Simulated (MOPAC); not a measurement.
# C3H8AsN (SMILES C/N=C\C[AsH2]) at 5 levels

Wanted: a comparison of 5 runs (AM1, PM3, PM6, PM6-D3H4, PM7) of C3H8AsN. 

The results are computed with MOPAC 23.2.5.

**1. The molecule**

C3H8AsN: 13 atoms, total charge 0, spin state singlet. As SMILES, `C/N=C\C[AsH2]`. The shape comes from GFN2-xTB, which is rough for such elements, and wasn't checked as a minimum. This is one conformer, not always the lowest.

Bond lengths: C1–N2 1.436 Å, N2–C3 1.255 Å, C3–C4 1.500 Å, C4–As5 1.979 Å, C1–H6 1.095 Å, C1–H7 1.095 Å, C1–H8 1.089 Å, C3–H9 1.088 Å, C4–H10 1.098 Å, C4–H11 1.098 Å, As5–H12 1.503 Å, As5–H13 1.503 Å. Some angles: C1–N2–C3 121.3°, N2–C3–C4 127.1°, C3–C4–As5 115.3°, N2–C1–H6 111.6°, N2–C1–H7 111.5°, N2–C1–H8 107.8°, N2–C3–H9 115.7°, C4–C3–H9 117.2°, C3–C4–H10 109.1°, C3–C4–H11 109.1°.

**2. Energy and gradient at AM1 (run 1)**

calc.mop

```
AM1 DISP GRADIENTS BONDS 1SCF AUX(PRECISION=6) THREADS=1
gradient of C3H8AsN

C -1.747330 1 -1.201070 1 -0.288710 1
N -0.921540 1 -0.908310 1 0.848420 1
C 0.074990 1 -0.151560 1 0.753490 1
C 0.566170 1 0.546850 1 -0.480010 1
As 2.183840 1 1.659900 1 -0.234850 1
H -2.190540 1 -0.293140 1 -0.710260 1
H -1.177510 1 -1.693390 1 -1.083160 1
H -2.544670 1 -1.865820 1 0.041020 1
H 0.636800 1 0.006800 1 1.671890 1
H 0.765830 1 -0.199570 1 -1.260110 1
H -0.238890 1 1.177220 1 -0.880290 1
H 2.904250 1 0.628450 1 0.587520 1
H 1.688620 1 2.293650 1 1.035070 1
```

Started as:

```
mopac calc.mop
```

calc.out:

```text
MOPAC v23.2.5
AM1 CALCULATION RESULTS
[...]
           Empirical Formula: C3 H8 N As  =    13 atoms
      MOLECULAR POINT GROUP   :   Cs
[...]
     SCF FIELD WAS ACHIEVED
[...]
                              SUM =         23.58375 KCAL/MOL = FINAL HEAT OF FORMATION
          TOTAL ENERGY            =       -825.91768 EV
          ELECTRONIC ENERGY       =      -3020.35049 EV
          CORE-CORE REPULSION     =       2194.43281 EV
          COSMO AREA              =        136.16 SQUARE ANGSTROMS
          COSMO VOLUME            =        126.00 CUBIC ANGSTROMS
          GRADIENT NORM           =        108.98662          =       30.22745 PER ATOM
          IONIZATION POTENTIAL    =          9.917989 EV
          HOMO LUMO ENERGIES (EV) =         -9.918  1.168
          NO. OF FILLED LEVELS    =         15
          MOLECULAR WEIGHT        =        133.0245         POINT GROUP:  Cs
[...]
 DIPOLE           X         Y         Z       TOTAL
 POINT-CHG.     1.599     1.734    -2.099     3.158
 HYBRID        -1.015    -0.973     0.887     1.663
 SUM            0.584     0.761    -1.212     1.546
[...]
 * JOB ENDED NORMALLY *
[...]
```

Wall time 0.04 s (1 thread of Arm Neoverse N1, shared host).

**3. Energy and forces at PM3 (run 2)**

job.mop

```
DISP BONDS GRADIENTS 1SCF PM3 AUX(PRECISION=6) T=10M THREADS=1
C3H8AsN gradient

C     -1.747330 +1    -1.201070 +1    -0.288710 +1
N     -0.921540 +1    -0.908310 +1     0.848420 +1
C      0.074990 +1    -0.151560 +1     0.753490 +1
C      0.566170 +1     0.546850 +1    -0.480010 +1
As     2.183840 +1     1.659900 +1    -0.234850 +1
H     -2.190540 +1    -0.293140 +1    -0.710260 +1
H     -1.177510 +1    -1.693390 +1    -1.083160 +1
H     -2.544670 +1    -1.865820 +1     0.041020 +1
H      0.636800 +1     0.006800 +1     1.671890 +1
H      0.765830 +1    -0.199570 +1    -1.260110 +1
H     -0.238890 +1     1.177220 +1    -0.880290 +1
H      2.904250 +1     0.628450 +1     0.587520 +1
H      1.688620 +1     2.293650 +1     1.035070 +1
```

Started as:

```
mopac job.mop
```

job.out:

```text
MOPAC v23.2.5
PM3 CALCULATION RESULTS
[...]
           Empirical Formula: C3 H8 N As  =    13 atoms
      MOLECULAR POINT GROUP   :   Cs
[...]
     SCF FIELD WAS ACHIEVED
[...]
                              SUM =         28.13894 KCAL/MOL = FINAL HEAT OF FORMATION
          TOTAL ENERGY            =       -765.64419 EV
          ELECTRONIC ENERGY       =      -2922.95805 EV
          CORE-CORE REPULSION     =       2157.31386 EV
          COSMO AREA              =        136.16 SQUARE ANGSTROMS
          COSMO VOLUME            =        126.00 CUBIC ANGSTROMS
          GRADIENT NORM           =        103.70315          =       28.76208 PER ATOM
          IONIZATION POTENTIAL    =          9.809519 EV
          HOMO LUMO ENERGIES (EV) =         -9.810  0.299
          NO. OF FILLED LEVELS    =         15
          MOLECULAR WEIGHT        =        133.0245         POINT GROUP:  Cs
[...]
 DIPOLE           X         Y         Z       TOTAL
 POINT-CHG.     1.124     1.265    -1.649     2.362
 HYBRID        -0.729    -0.639     0.430     1.061
 SUM            0.395     0.625    -1.219     1.426
[...]
 * JOB ENDED NORMALLY *
[...]
```

It took 0.04 s on 1 thread of Arm Neoverse N1, shared host.

Runs 3 to 4 aren't shown in full; the table further down has their settings and results.

**4. Energy and gradient at PM7 (run 5)**

job.mop

```
PM7 1SCF DISP GRADIENTS BONDS AUX(PRECISION=9) THREADS=1
C3H8AsN, PM7

C -1.747330 1 -1.201070 1 -0.288710 1
N -0.921540 1 -0.908310 1 0.848420 1
C 0.074990 1 -0.151560 1 0.753490 1
C 0.566170 1 0.546850 1 -0.480010 1
As 2.183840 1 1.659900 1 -0.234850 1
H -2.190540 1 -0.293140 1 -0.710260 1
H -1.177510 1 -1.693390 1 -1.083160 1
H -2.544670 1 -1.865820 1 0.041020 1
H 0.636800 1 0.006800 1 1.671890 1
H 0.765830 1 -0.199570 1 -1.260110 1
H -0.238890 1 1.177220 1 -0.880290 1
H 2.904250 1 0.628450 1 0.587520 1
H 1.688620 1 2.293650 1 1.035070 1
```

Started as:

```
mopac job.mop
```

job.out:

```text
MOPAC v23.2.5
PM7 CALCULATION RESULTS
[...]
           Empirical Formula: C3 H8 N As  =    13 atoms
      MOLECULAR POINT GROUP   :   Cs
[...]
     SCF FIELD WAS ACHIEVED
[...]
                              SUM =         25.70409 KCAL/MOL = FINAL HEAT OF FORMATION
          TOTAL ENERGY            =       -789.93778 EV
          ELECTRONIC ENERGY       =      -2983.58768 EV
          CORE-CORE REPULSION     =       2193.64990 EV
          COSMO AREA              =        136.16 SQUARE ANGSTROMS
          COSMO VOLUME            =        126.00 CUBIC ANGSTROMS
          GRADIENT NORM           =         69.95449          =       19.40188 PER ATOM
          IONIZATION POTENTIAL    =          9.415798 EV
          HOMO LUMO ENERGIES (EV) =         -9.416 -1.182
          NO. OF FILLED LEVELS    =         15
          MOLECULAR WEIGHT        =        133.0245         POINT GROUP:  Cs
[...]
 DIPOLE           X         Y         Z       TOTAL
 POINT-CHG.     0.707     0.737    -0.787     1.289
 HYBRID        -0.255     0.002    -0.681     0.727
 SUM            0.452     0.739    -1.468     1.704
[...]
 * JOB ENDED NORMALLY *
[...]
```

Run time: 0.04 s. Hardware: 1 thread of Arm Neoverse N1, shared host.

**5. All runs side by side**

| run | level | heat of formation (kcal/mol) | dipole moment (D) | HOMO energy (eV) | LUMO energy (eV) | wall time |
| --- | --- | --- | --- | --- | --- | --- |
| 1 | AM1 | 23.58 | 1.55 | -9.92 | 1.17 | 0.04 s |
| 2 | PM3 | 28.14 | 1.43 | -9.81 | 0.30 | 0.04 s |
| 3 | PM6 | 33.41 | 2.19 | -9.24 | 1.49 | 0.04 s |
| 4 | PM6-D3H4 | 40.75 | 2.19 | -9.24 | 1.49 | 0.04 s |
| 5 | PM7 | 25.70 | 1.70 | -9.42 | -1.18 | 0.04 s |

**6. Summary of results**

| quantity | value |
| --- | --- |
| run 5: total energy | -29.02968 Eh |
| run 5: dipole moment | 1.70 D |
| run 5: HOMO energy | -9.42 eV |
| run 5: LUMO energy | -1.18 eV |
| run 5: HOMO–LUMO gap | 8.23 eV |
| run 5: dispersion energy | -1.70 kJ/mol |
| run 5: heat of formation at this unrelaxed shape | 25.7 kcal/mol |
| run 5: largest force on an atom | 1.950 eV/Å |

**Reading.** The dipole moment runs from 1.43 D (PM3) to 2.19 D (PM6). The HOMO–LUMO gap runs from 8.23 eV (PM7) to 11.09 eV (AM1). All runs together took 0.2 s, the longest 0.04 s.
